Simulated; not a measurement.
**CH6BNSi: atomisation energy from a Python script**

How much energy holds CH6BNSi together? A script is to give an atomisation energy; the system is CH6BNSi. SMILES: B[SiH2]N=C.

Program: an electronic-structure code, driven from Python. Level of theory: B3LYP+D4/def2-SVP. These are calculated values, not measurements.

## (1) The system

Bond lengths: B1–Si2 1.872 Å, Si2–N3 1.756 Å, N3–C4 1.374 Å, B1–H5 1.222 Å, B1–H6 1.232 Å, Si2–H7 1.480 Å, Si2–H8 1.438 Å, C4–H9 1.072 Å, C4–H10 1.080 Å. Angles: B1–Si2–N3 108.9°, B1–Si2–H7 109.9°, B1–Si2–H8 110.8°, N3–Si2–H7 108.8°, N3–Si2–H8 108.8°, H7–Si2–H8 109.6°, Si2–B1–H5 122.8°, Si2–B1–H6 122.4°, H5–B1–H6 114.8°, Si2–N3–C4 122.4°, N3–C4–H9 118.8°, N3–C4–H10 117.2°, H9–C4–H10 123.1°.

No structure file is read: the coordinates are typed or built in the script.

## (2) The code

The input, tae_ch6bnsi.py:

```python
from collections import Counter

import dft as az


def single_point(molecule, charge=0, unpaired=0):
    calc = (
        molecule.calculation()
        .basis(gaussian="def2-SVP")
        .functional("b3lyp", dispersion="d4")
        .accuracy("medium")
    )
    if charge:
        calc = calc.charge(charge)
    if unpaired:
        calc = calc.spin("collinear", total=unpaired)
    return calc.run(threads=1, backend="cpu").report["free_energy_ev"]


def main() -> None:
    mol = (
        az.Crystal.molecule()
        .atom("B", (-1.7761, 0.59, -0.9553))
        .atom("Si", (-0.3584, -0.4566, -0.3242))
        .atom("N", (0.7359, 0.5643, 0.5953))
        .atom("C", (1.9032, 0.0882, 1.142))
        .atom("H", (-2.0199, 0.7262, -2.1449))
        .atom("H", (-2.5194, 1.2177, -0.1999))
        .atom("H", (0.3802, -1.0442, -1.4639))
        .atom("H", (-0.8407, -1.5069, 0.5312))
        .atom("H", (2.495, 0.7443, 1.7493))
        .atom("H", (2.0831, -0.9741, 1.0733))
    )

    unpaired = {"B": 1, "Si": 2, "N": 3, "C": 2, "H": 1}
    counts = Counter(site.symbol for site in mol.cartesian_sites)
    atom_energy = {s: single_point(az.Crystal.molecule().atom(s, (0, 0, 0)), 0, unpaired[s]) for s in counts}
    whole = single_point(mol, 0, 0)
    for s, e in atom_energy.items():
        print(f"{s:2s} x{counts[s]}  {e:14.5f} eV")
    print(f"CH6BNSi: {whole:.5f} eV")
    split = sum(counts[s] * e for s, e in atom_energy.items()) - whole
    print(f"atomisation energy (no zero-point term): {23.060548 * split:.1f} kcal/mol, {split / sum(counts.values()):.3f} eV an atom")


if __name__ == "__main__":
    main()
```

## (3) What the engine is handed

The package turns the script's settings into the engine's input (first run):

```yaml
crystal:
  periodic: [false, false, false]
  atoms:
    - { symbol: B, position_ang: [0.0, 0.0, 0.0] }
accuracy: medium
basis:
  gaussian:
    orbitals: def2-SVP
hamiltonian:
  xc: b3lyp
  dispersion: d4
magnetization:
  spin_polarized: true
  initial_magnetization: 1.0
```

## (4) The run

Launch:

```sh
$ python tae_ch6bnsi.py
```

Standard output:

```text
B  x1      -670.34352 eV
Si x1     -7872.08217 eV
N  x1     -1484.04864 eV
C  x1     -1028.97301 eV
H  x6       -13.63995 eV
CH6BNSi: -11172.24943 eV
atomisation energy (no zero-point term): 806.3 kcal/mol, 3.496 eV an atom
```

It took 4.9 s on 1 thread of Intel Xeon Platinum 8259CL at 2.50GHz (Skylake/Cascade Lake), shared host; peak memory 0.23 GiB.

## (5) Inputs of later runs

The engine's inputs for some of the other runs:

Run 2, against run 1:

```diff
@@ -4 +4 @@
-    - { symbol: B, position_ang: [0.0, 0.0, 0.0] }
+    - { symbol: Si, position_ang: [0.0, 0.0, 0.0] }
@@ -14 +14 @@
-  initial_magnetization: 1.0
+  initial_magnetization: 2.0
```

Run 3, against run 1:

```diff
@@ -4 +4 @@
-    - { symbol: B, position_ang: [0.0, 0.0, 0.0] }
+    - { symbol: "N", position_ang: [0.0, 0.0, 0.0] }
@@ -14 +14 @@
-  initial_magnetization: 1.0
+  initial_magnetization: 3.0
```

Run 5, against run 1:

```diff
@@ -4 +4 @@
-    - { symbol: B, position_ang: [0.0, 0.0, 0.0] }
+    - { symbol: H, position_ang: [0.0, 0.0, 0.0] }
```

Lines on the test bed's own set-up are left out of the output.

## (6) What each run gave

One row for each of the 6 runs:

```csv
run,system,unpaired or total moment,energy (eV),<S²>,SCF cycles,CPU time (s)
1,B,1,-670.3435,0.75,11,0.17
2,Si,2,-7872.0822,2.00,25,0.54
3,N,3,-1484.0486,3.75,11,0.17
4,C,2,-1028.9730,2.00,10,0.16
5,H,1,-13.6399,0.75,6,0.07
6,CH6BNSi,not set,-11172.2494,0.00,16,3.1
```

Totals carry meaning only in balanced differences at one level of theory.

## (7) Results

| quantity | value |
| --- | --- |
| atomisation energy, no zero point | 806.3 kcal/mol |
| runs compared | 6 |

**Reading.** Zero-point motion and spin-orbit terms of the atoms are left out, and both would lower it. 806.3 kcal/mol from the electronic energies, without the zero-point term. The geometry is a force-field or estimated start, not a minimum of this method, and the basis set is short of its limit. All parts are taken at fixed geometry, without zero-point energy. b3lyp holds the VWN-RPA fit, as in Gaussian; the form of ORCA and Turbomole is b3lyp5.
